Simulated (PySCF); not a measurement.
# CeH₂: singlet, from a side-on start

The task is one start of a wider search on CeH₂: the singlet, built as side-on. It is relaxed, tested by its Hessian and followed downhill if it is a saddle.

Program: PySCF 2.14.0. Level of theory: PBE0, basis Ce def2-TZVP with ECP28, H def2-TZVP, scalar-relativistic core potentials, no spin–orbit coupling, density fitting. These are calculated values, not measurements.

### 1 The starting structure

3 atoms, charge 0, spin multiplicity 1.

Bond lengths: Ce1–H2 1.989 Å, Ce1–H3 1.989 Å, H2–H3 0.840 Å. Angles: H2–Ce1–H3 24.4°, Ce1–H2–H3 77.8°, Ce1–H3–H2 77.8°.

Z-matrix (Å, degrees; charge 0 multiplicity 1):
```
Ce
H  1 1.9890
H  1 1.9890 2 24.38
```

### 2 Side-on start, singlet: relaxation

One driver script runs all steps and calls PySCF; scf.py shows how it sets up the SCF of each step. The optimiser is the driver's own. Before each start the driver seeks the lowest SCF state from one or more starting densities and follows internal instabilities, so scf.py alone need not reach the same state.

The program finds C2v symmetry in the start, which this walk keeps. The walk stops when the largest gradient is under 0.0003 Eh/bohr and the energy has settled too.

File scf.py:

```python
from pyscf import gto, scf, dft
mol = gto.M(atom='''
Ce     0.000000     0.000000    -0.027612
H      0.420000    -0.000000     1.916538
H     -0.420000     0.000000     1.916538''',
    basis={'Ce': 'def2-TZVP', 'H': 'def2-TZVP'},
    ecp={'Ce': 'def2-TZVP'},
    charge=0, spin=0)
mf = dft.RKS(mol, xc='PBE0')
mf.grids.atom_grid = (50, 194)
aux = {'Ce': 'def2-universal-JKFIT', 'H': 'def2-universal-JKFIT'}
mf = mf.density_fit(auxbasis=aux)
mf.kernel()
```

Steps of the walk:

```csv
step,energy (Eh),change (kJ/mol),largest symmetric gradient (Eh/bohr)
0,-476.012537,0.00,0.02847
1,-476.014069,-4.02,0.02175
2,-476.016280,-9.83,0.01104
3,-476.017826,-13.89,0.01236
4,-476.019039,-17.07,0.00383
5,-476.019121,-17.29,0.00159
6,-476.019126,-17.30,0.00037
7,-476.019127,-17.30,0.00010
```

The walk took 17 s on 4 threads, shared host.

Positions (Å) and forces (eV/Å) along the way:

```
step 0
Ce   0.000   0.000  -0.028   0.010   0.000  -1.464
H    0.420   0.000   1.917   0.550   0.000   0.706
H   -0.420   0.000   1.917  -0.559   0.000   0.758
step 1
Ce   0.000   0.000  -0.046   0.010   0.000  -1.118
H    0.429   0.000   1.926   0.190   0.000   0.533
H   -0.429   0.000   1.926  -0.199   0.000   0.585
step 4
Ce   0.000   0.000  -0.217   0.000   0.000  -0.050
H    0.407   0.000   2.011  -0.197   0.000   0.025
H   -0.407   0.000   2.011   0.197   0.000   0.025
step 7
Ce   0.000   0.000  -0.240   0.000   0.000  -0.005
H    0.400   0.000   2.023   0.003   0.000   0.003
H   -0.400   0.000   2.023  -0.003   0.000   0.002
```

After 7 steps and 17.3 kJ/mol it ends at C2v: Ce–H 2.298 Å (×2), H–H 0.799 Å; Ce–H–H 80.0° (×2), H–Ce–H 20.0°.

### 3 Is it a minimum? Harmonic modes

The point is checked on the finer grid, and tightened if its gradient asks for it. The Hessian and the dipole derivatives come from central differences of analytic gradients, with steps of 0.01 bohr.

Edit scf.py of step 2 so:

```diff
@@ -3,3 +3,3 @@
-Ce     0.000000     0.000000    -0.027612
-H      0.420000    -0.000000     1.916538
-H     -0.420000     0.000000     1.916538''',
+Ce    -0.000000    -0.000000    -0.034175
+H      0.399613    -0.000000     2.232006
+H     -0.399613     0.000000     2.232006''',
@@ -10 +10 @@
-mf.grids.atom_grid = (50, 194)
+mf.grids.atom_grid = (75, 302)
```

The driver hands on the density of the step before, so the log starts near convergence.

Log of the central SCF (cycles and frontier levels):

```text
init E= -476.018896114897
  HOMO = -0.141866026680797  LUMO = -0.0722780108160013  gap/eV = 1.89359
cycle= 1 E= -476.018896112178  delta_E= 2.72e-09  |g|= 0.000152  |ddm|= 0.000187
  HOMO = -0.141856087722527  LUMO = -0.0722498556873692  gap/eV = 1.89408
cycle= 2 E= -476.018896064954  delta_E= 4.72e-08  |g|= 0.000602  |ddm|= 0.000734
  HOMO = -0.141864151496826  LUMO = -0.0722729473655725  gap/eV = 1.89367
cycle= 3 E= -476.018896115605  delta_E= -5.07e-08  |g|= 8.91e-06  |ddm|= 0.000593
  HOMO = -0.141864098399459  LUMO = -0.0722727407116324  gap/eV = 1.89368
cycle= 4 E= -476.01889611572  delta_E= -1.15e-10  |g|= 6.78e-06  |ddm|= 1.7e-05
  HOMO = -0.141863953736305  LUMO = -0.0722726993578284  gap/eV = 1.89367
cycle= 5 E= -476.018896116359  delta_E= -6.39e-10  |g|= 7.02e-06  |ddm|= 9.95e-05
  HOMO = -0.141863988195132  LUMO = -0.0722728630199665  gap/eV = 1.89367
cycle= 6 E= -476.018896116595  delta_E= -2.36e-10  |g|= 6.18e-06  |ddm|= 3.67e-05
  HOMO = -0.141864005021779  LUMO = -0.0722728400026504  gap/eV = 1.89367
cycle= 7 E= -476.018896116025  delta_E= 5.7e-10  |g|= 7.22e-06  |ddm|= 8.77e-05
  HOMO = -0.14186404005541  LUMO = -0.0722728460267881  gap/eV = 1.89367
cycle= 8 E= -476.018896114948  delta_E= 1.08e-09  |g|= 8.88e-06  |ddm|= 0.000172
  HOMO = -0.141864090190548  LUMO = -0.0722728650201603  gap/eV = 1.89367
cycle= 9 E= -476.01889611158  delta_E= 3.37e-09  |g|= 1.08e-05  |ddm|= 0.0006
  HOMO = -0.141863915947649  LUMO = -0.0722727742414833  gap/eV = 1.89367
cycle= 10 E= -476.018896105313  delta_E= 6.27e-09  |g|= 3.75e-06  |ddm|= 0.00177
  HOMO = -0.141863965845015  LUMO = -0.072272905499327  gap/eV = 1.89367
cycle= 11 E= -476.018896104955  delta_E= 3.58e-10  |g|= 3.02e-06  |ddm|= 0.000208
  HOMO = -0.141863959666498  LUMO = -0.0722728615810553  gap/eV = 1.89367
cycle= 12 E= -476.018896104954  delta_E= 7.96e-13  |g|= 3e-06  |ddm|= 3e-05
  HOMO = -0.141864004664383  LUMO = -0.0722729714689958  gap/eV = 1.89367
Extra cycle  E= -476.018896105001  delta_E= -4.68e-11  |g|= 3.48e-06  |ddm|= 1.54e-05
converged SCF energy = -476.018896105001
```

The whole step took 36 s.

Geometry: C2v; Ce–H 2.301 Å (×2), H–H 0.799 Å; Ce–H–H 80.0° (×2), H–Ce–H 20.0°.

Harmonic modes (main isotopes):

| symmetry | ω (cm⁻¹) | IR (km/mol) |
| --- | --- | --- |
| a1 | 502 | 126 |
| b2 | 988 | 20.8 |
| a1 | 3475 | 461 |

Every mode is real; the point is a minimum.

Constants and moments:

```yaml
Dipole_moment: 1.13 D
Highest_occupied_level: -3.86 eV
Lowest_empty_level: -1.97 eV
Rotational_constants: 52.37, 1.652, 1.601 cm⁻¹
Zero-point_energy: 29.7 kJ/mol
Principal_polarisabilities: 190.3, 219.7, 223.6 bohr³
Principal_traceless_quadrupole_moments_about_the_centre_of_mass: -2.81, -2.08, 4.89 D Å
Entropy_at_298.15_K_and_1_bar: 231.3 J/(mol K)
Heat_capacity_Cp_at_298.15_K: 40.1 J/(mol K)
Enthalpy_at_298.15_K_above_0_K: 10.60 kJ/mol
Rotational_symmetry_number: 2
```

Charges (e) and bond orders:

```json
{"atom": "Ce1", "Mulliken": "-0.04", "Löwdin": "-0.09", "polar tensor": "-0.22", "Mayer order to Ce1": "–"}
{"atom": "H2,3", "Mulliken": "0.02", "Löwdin": "0.05", "polar tensor": "0.11", "Mayer order to Ce1": "0.29"}
```

Mulliken populations on Ce1 (outside its core potential): s 5.84, p 12.09, d 10.69, f 1.42.

### 4 Stability of the closed shell

At the lowest minimum the closed shell is tested against spin polarisation, on the (50, 194) grid. It is unstable: an open-shell solution lies lower. That solution was not followed to a minimum here.

### 5 Summary of results

| quantity | value |
| --- | --- |
| minimum | singlet, C2v (closed shell, unstable towards spin polarisation) |
| geometry | Ce–H 2.301 Å (×2), H–H 0.799 Å; Ce–H–H 80.0° (×2), H–Ce–H 20.0° |
| wavenumbers (cm⁻¹) | 502 (a1), 988 (b2), 3475 (a1) |
| dipole moment | 1.13 D |
| highest occupied, lowest empty level | -3.86, -1.97 eV |
| polar-tensor charge of Ce1 | -0.22 e |
| zero-point energy | 29.7 kJ/mol |

The side-on start keeps its C2v symmetry and ends in a minimum. The strongest infrared band lies at 3475 cm⁻¹ (a1). Other starts or spin states, not run here, may lie lower. A stability analysis at the minimum finds the closed shell unstable towards spin polarisation: an open-shell solution lies lower, and these values are not those of the lowest state. Spin–orbit coupling is left out.

The search up to here took 95 s.
